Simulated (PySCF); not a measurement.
# C2H4BCl2N: runs on many settings

Aim: see how C2H4BCl2N (`[H]/N=C(/C)B(Cl)Cl`) answers to the choice of functional, basis, grid and SCF options.

The runs use PySCF 2.14.0, with density-fitted response routines of our own; the level of theory stands in each step. All values are computed, except where a source is named. Atoms are numbered from 0 throughout.

## 1. Starting geometry

10 atoms, charge 0, multiplicity 1; geometry from: GFN2-xTB.

Bonds of the start (Å): C0–C1 1.50, C1–N2 1.27, C1–B3 1.60, B3–Cl4 1.71, B3–Cl5 1.72, C0–H6 1.09, C0–H7 1.09, C0–H8 1.09, N2–H9 1.02.

## 2. J couplings: revPBE/6-311G**

Job settings and geometry (Å):

```
{"job": {"kind": "j", "xc": "revPBE", "basis": "6-311G**", "scf": {"level_shift": 0.3, "aux": "def2-universal-jkfit"}}, "charge": 0, "multiplicity": 1}
C     -1.094911     0.635087     0.512215
C      0.041752    -0.305781     0.246341
N      0.177286    -1.286183     1.038470
B      0.993017    -0.011956    -1.001536
Cl     0.743217     1.340014    -2.025184
Cl     2.302069    -1.074618    -1.331791
H     -1.647069     0.302766     1.385653
H     -1.754869     0.670787    -0.352252
H     -0.711349     1.640105     0.676538
H      0.959740    -1.905566     0.829018
```

Method: revPBE/6-311G** indirect spin-spin coupling, non-relativistic, gas phase.

On the command line:

```bash
> OMP_NUM_THREADS=1 python probes_run.py task.json out
```

The driver reads the jobs from task.json and runs them one after another.

Log:

```text
final grid: 89600 points
cycle   1  E = -1078.4209133703  dE =  6.488e-01  |g| = 6.318e-01  |ddm| = 2.614e+00
cycle   2  E = -1078.4141954114  dE =  6.718e-03  |g| = 7.486e-01  |ddm| = 1.125e+00
cycle   3  E = -1078.5158509748  dE = -1.017e-01  |g| = 2.575e-01  |ddm| = 3.392e-01
cycle   4  E = -1078.5309352772  dE = -1.508e-02  |g| = 9.155e-02  |ddm| = 1.881e-01
cycle   5  E = -1078.5329781060  dE = -2.043e-03  |g| = 1.464e-02  |ddm| = 6.791e-02
cycle   6  E = -1078.5330716456  dE = -9.354e-05  |g| = 4.307e-03  |ddm| = 1.973e-02
cycle   7  E = -1078.5330829784  dE = -1.133e-05  |g| = 2.047e-03  |ddm| = 7.236e-03
cycle   8  E = -1078.5330853314  dE = -2.353e-06  |g| = 7.862e-04  |ddm| = 3.144e-03
cycle   9  E = -1078.5330858094  dE = -4.780e-07  |g| = 5.189e-04  |ddm| = 1.566e-03
cycle  10  E = -1078.5330859737  dE = -1.643e-07  |g| = 3.053e-04  |ddm| = 6.929e-04
cycle  11  E = -1078.5330860268  dE = -5.318e-08  |g| = 1.947e-04  |ddm| = 3.707e-04
cycle  12  E = -1078.5330860448  dE = -1.793e-08  |g| = 1.339e-04  |ddm| = 2.044e-04
cycle  13  E = -1078.5330860521  dE = -7.386e-09  |g| = 8.138e-05  |ddm| = 1.134e-04
cycle  14  E = -1078.5330860549  dE = -2.757e-09  |g| = 5.023e-05  |ddm| = 6.520e-05
cycle  15  E = -1078.5330860560  dE = -1.070e-09  |g| = 3.036e-05  |ddm| = 3.844e-05
cycle  16  E = -1078.5330860563  dE = -3.697e-10  |g| = 2.017e-05  |ddm| = 2.280e-05
level shift removed, Fock matrix diagonalised once more
converged SCF energy = -1078.5330860563

Indirect spin-spin couplings (Hz)
  i      j    bonds     total        FC       PSO       DSO        SD
  0 C    1 C    1     39.294    40.722    -1.666     0.239         -
  0 C    2 N    2    -12.490   -13.039     0.548     0.014    -0.013
  0 C    3 B    2     13.753    13.610     0.107     0.061    -0.025
  0 C    6 H    1    120.508   118.844     0.936     0.729         -
  0 C    7 H    1    111.449   109.435     1.246     0.768         -
  0 C    8 H    1    111.434   109.419     1.246     0.768         -
  0 C    9 H    3     17.992    18.210     0.404    -0.623         -
  1 C    2 N    1      0.098    -7.504     8.655    -0.072    -0.981
  1 C    3 B    1     67.781    67.595    -0.759     0.420     0.525
  1 C    6 H    2     -5.558    -5.168    -0.316    -0.074         -
  1 C    7 H    2     -5.381    -5.325    -0.081     0.025         -
  1 C    8 H    2     -5.403    -5.349    -0.079     0.025         -
  1 C    9 H    2     -5.220    -1.856    -2.820    -0.545         -
  2 N    3 B    2     -0.560     2.491    -2.007    -0.001    -1.043
  2 N    6 H    3     -2.800    -3.218     0.450    -0.049     0.017
  2 N    7 H    3     -2.192    -2.520     0.163     0.158     0.006
  2 N    8 H    3     -2.163    -2.488     0.162     0.158     0.005
  2 N    9 H    1    -39.140   -39.404     0.506    -0.293     0.050
  3 B    6 H    3      7.404     7.199     0.534    -0.353     0.024
  3 B    7 H    3      0.682     0.511    -0.036     0.229    -0.021
  3 B    8 H    3      0.669     0.498    -0.034     0.227    -0.022
  3 B    9 H    3     13.512    12.608     0.475     0.328     0.101
  6 H    7 H    2    -10.809   -10.752     2.475    -2.533         -
  6 H    8 H    2    -10.846   -10.789     2.474    -2.532         -
  6 H    9 H    4     -0.357     0.070     1.738    -2.165         -
  7 H    8 H    2    -16.306   -16.439     2.342    -2.208         -
  7 H    9 H    4     -1.839    -1.485     1.620    -1.975         -
  8 H    9 H    4     -1.868    -1.514     1.620    -1.973         -
```

Wall time 15 s (1 thread, shared host).

The basis is not made for couplings: without tight functions at the nuclei these values are rough.

A choice of the couplings up to four bonds, sorted by the number of bonds, with means over like pairs; isotopes 11B, 13C, 1H, 15N:

```
 pair  bonds  J (Hz)  Fermi contact (Hz)  dihedral (°)
C0–H6      1   114.5               112.6             –
C1–B3      1    67.8                67.6             –
C0–C1      1    39.3                40.7             –
N2–H9      1   -39.1               -39.4             –
C0–B3      2    13.8                13.6             –
H6–H7      2   -12.7               -12.7             –
C0–N2      2   -12.5               -13.0             –
C1–H6      2    -5.4                -5.3             –
C1–H9      2    -5.2                -1.9             –
C0–H9      3    18.0                18.2          -180
B3–H9      3    13.5                12.6             0
B3–H6      3     2.9                 2.7             –
N2–H6      3    -2.4                -2.7             –
H6–H9      4    -1.4                -1.0             –
```

The spin-dipole term was solved for some atoms only; pairs without it lack that part.

The response was solved for the nuclei of B, C, H, N alone, so couplings that need other nuclei can be missing.

Quadrupole couplings from the field gradients of the same density:

```
atom  isotope  eQq/h (MHz)     η
 Cl4     35Cl        -32.2  0.92
 Cl5     35Cl        -32.2  0.81
  N2      14N       -4.931  0.54
  B3      11B        2.965  0.74
```

## 3. Nuclear shieldings: LDA/ANO-RCC-VDZP

The job, as its differences from that of step 2:

```diff
@@ -1,2 +1,2 @@
-{"job": {"kind": "j", "xc": "revPBE", "basis": "6-311G**", "scf": {"level_shift": 0.3, "aux": "def2-universal-jkfit"}}, "charge": 0, "multiplicity": 1}
+{"job": {"kind": "nmr", "xc": "LDA", "basis": "ANO-RCC-VDZP", "pop": true}, "charge": 0, "multiplicity": 1}
 C     -1.094911     0.635087     0.512215
```

Level: GIAO LDA/ANO-RCC-VDZP NMR shielding, non-relativistic, gas phase.

Log:

```text
coarse grid: 10048 points
cycle   1  E = -1073.4883548367  dE =  6.596e-01  |g| = 5.068e-01  |ddm| = 4.462e+00
cycle   2  E = -1073.3033719267  dE =  1.850e-01  |g| = 9.797e-01  |ddm| = 1.656e+00
cycle   3  E = -1073.5321933968  dE = -2.288e-01  |g| = 3.095e-01  |ddm| = 1.319e+00
cycle   4  E = -1073.5563423312  dE = -2.415e-02  |g| = 5.222e-02  |ddm| = 3.360e-01
cycle   5  E = -1073.5568976698  dE = -5.553e-04  |g| = 2.418e-02  |ddm| = 7.886e-02
cycle   6  E = -1073.5570513220  dE = -1.537e-04  |g| = 5.621e-03  |ddm| = 2.763e-02
cycle   7  E = -1073.5570586300  dE = -7.308e-06  |g| = 1.956e-03  |ddm| = 7.817e-03
final grid: 89600 points
cycle   8  E = -1073.5551342596  dE = -2.524e-05  |g| = 5.226e-03  |ddm| = 3.549e-02
cycle   9  E = -1073.5551141711  dE =  2.009e-05  |g| = 1.016e-02  |ddm| = 1.417e-02
cycle  10  E = -1073.5551394574  dE = -2.529e-05  |g| = 2.861e-03  |ddm| = 1.100e-02
cycle  11  E = -1073.5551414121  dE = -1.955e-06  |g| = 3.920e-04  |ddm| = 2.902e-03
cycle  12  E = -1073.5551414447  dE = -3.259e-08  |g| = 1.553e-04  |ddm| = 5.420e-04
cycle  13  E = -1073.5551414516  dE = -6.887e-09  |g| = 2.732e-05  |ddm| = 2.001e-04
cycle  14  E = -1073.5551414518  dE = -2.065e-10  |g| = 5.576e-06  |ddm| = 3.671e-05
converged SCF energy = -1073.5551414518

GIAO shielding tensors (ppm)
atom      isotropic    diamagn.    paramagn.     s11        s22        s33       span
  0 C      155.601     244.525     -88.923    139.154    141.067    186.583     47.429
  1 C       -1.399     248.275    -249.675    -96.740    -45.456    137.998    234.738
  2 N     -145.083     316.905    -461.988   -542.918   -126.395    234.065    776.983
  3 B       50.314     198.742    -148.428     18.208     53.295     79.439     61.231
  4 Cl     686.658    1161.151    -474.493    387.525    718.013    954.436    566.911
  5 Cl     703.696    1160.820    -457.124    394.144    715.349   1001.596    607.452
  6 H       29.019      29.170      -0.151     26.329     27.021     33.707      7.379
  7 H       28.774      29.999      -1.225     25.044     29.673     31.605      6.561
  8 H       28.777      29.994      -1.216     25.056     29.654     31.622      6.566
  9 H       17.360      32.806     -15.446      4.170     21.492     26.418     22.248
```

Wall time 31 s (1 thread, shared host).

The references, computed at this level on geometries of the same kind, shield at (ppm): 1H TMS 31.32, 13C TMS 187.0, 15N NH3 281.5. Their shielding less the atom's gives the shift. The references are single molecules in the gas phase, so shifts against H2O, NH3, PH3, H3PO4 or CFCl3 are not on the usual liquid scales and can be off by tens of ppm. Atoms listed in one row are averaged.

```
     atoms                         environment  σ (ppm)  δ (ppm)
        C1            carbon bonded to C, B, N     -1.4    188.4
        C0             carbon bonded to C, 3 H    155.6     31.4
        H9  hydrogen on a nitrogen bonded to C    17.36    13.96
H6, H7, H8    hydrogen on a carbon bonded to C    28.86     2.46
        N2             nitrogen bonded to C, H   -145.1    426.6
        B3             boron bonded to C, 2 Cl     50.3        –
  Cl4, Cl5                chlorine bonded to B      695        –
```

The run also stored atomic charges by several schemes (e):

```
   atoms  Mulliken    IAO  Hirshfeld  ESP fit
      C0      0.20  -0.48      -0.16    -0.55
      C1      0.08   0.06       0.03     0.69
      N2     -0.03  -0.39      -0.20    -0.72
      B3      0.03   0.02       0.12    -0.14
Cl4, Cl5     -0.07   0.01      -0.02    -0.01
```

Mayer bond orders: C0–C1 1.03, C1–N2 1.97, C1–B3 1.08, B3–Cl4 1.33, B3–Cl5 1.32.

The fields below are evaluated on a grid from the run's orbitals.

Frontier orbitals at LDA/ANO-RCC-VDZP, with the share of their density that lies nearest to each atom:

```
orbital  energy (eV)                                     lies on
   HOMO        -5.94                    N2 60 %; H9 10 %; B3 8 %
   LUMO        -3.54  B3 42 %; N2 20 %; Cl4, Cl5 about 11 % each
```

ELF in a plane through or near 8 of the atoms.

Ten even steps from '0' (0.00) to '9' (1.00):
```
0000000000000000000000000000
0000000000000000000000000000
0000000000000000000000000000
0000000000000132100000000000
0000000003422688600000000000
0000000028987899700000000000
0000000019997398501431000000
0000256401676473039998100000
0002689871035435589999300000
0013783475277419728985100000
0025847758149867444410000000
0025884486644413466300000000
0013787633577300133100000000
0000220016632871000000000000
0000000048345785100000000000
0000000268835885200000000000
0000000157887753100000000000
0000000012333210000000000000
0000000000000000000000000000
0000000000000000000000000000
```
The map spans 10.9 Å across and 10.0 Å up, centred on the molecule. Atoms in the plane (x, y in Å): C0 (1.4, -0.1), C1 (-0.1, 0.4), N2 (-0.3, 1.6), B3 (-1.2, -0.7), Cl4 (-0.9, -2.4), Cl5 (-2.9, -0.2), H6 (2.0, 0.8), H9 (-1.2, 1.9).

log10 of the density (e/Å³) in the same plane.

Ten even steps from ' ' (-4.0) to '@' (2.2):
```
                                                        
                                                        
                      ............                      
                ..::::--------::::....                  
            ....::--==========----::....                
        ....::::--==++********++==--::::::..            
    ....::::------++****####**++==--------::..          
  ..::::--==========++****##**++++++++++==--::..        
  ..::--==++****++++++++**##************++==--..        
  ::--==++**####**++++****@@##**********++==::..        
..::--==++**@@@@******************%%**++==--::..        
..::--==++**********%%##**++++++******++==--::..        
  ..::--==++++++++++******++======++====--::..          
  ..::::----======++**##****++==------::::..            
    ....::::----==**##@@@@**++==--::::....              
        ....::--==++********++==--::..                  
          ..::--====++++++++==--::..                    
            ..::::--======----::....                    
              ....::::::::::::....                      
                    ......                              
```
The map spans 10.9 Å across and 10.0 Å up, centred on the molecule. Atoms in the plane (x, y in Å): C0 (1.4, -0.1), C1 (-0.1, 0.4), N2 (-0.3, 1.6), B3 (-1.2, -0.7), Cl4 (-0.9, -2.4), Cl5 (-2.9, -0.2), H6 (2.0, 0.8), H9 (-1.2, 1.9).

On the surface of density 0.002 e/bohr³ the electrostatic potential runs from -1.49 V near N2 to 1.19 V near H9.

[end of part 1 of 2]
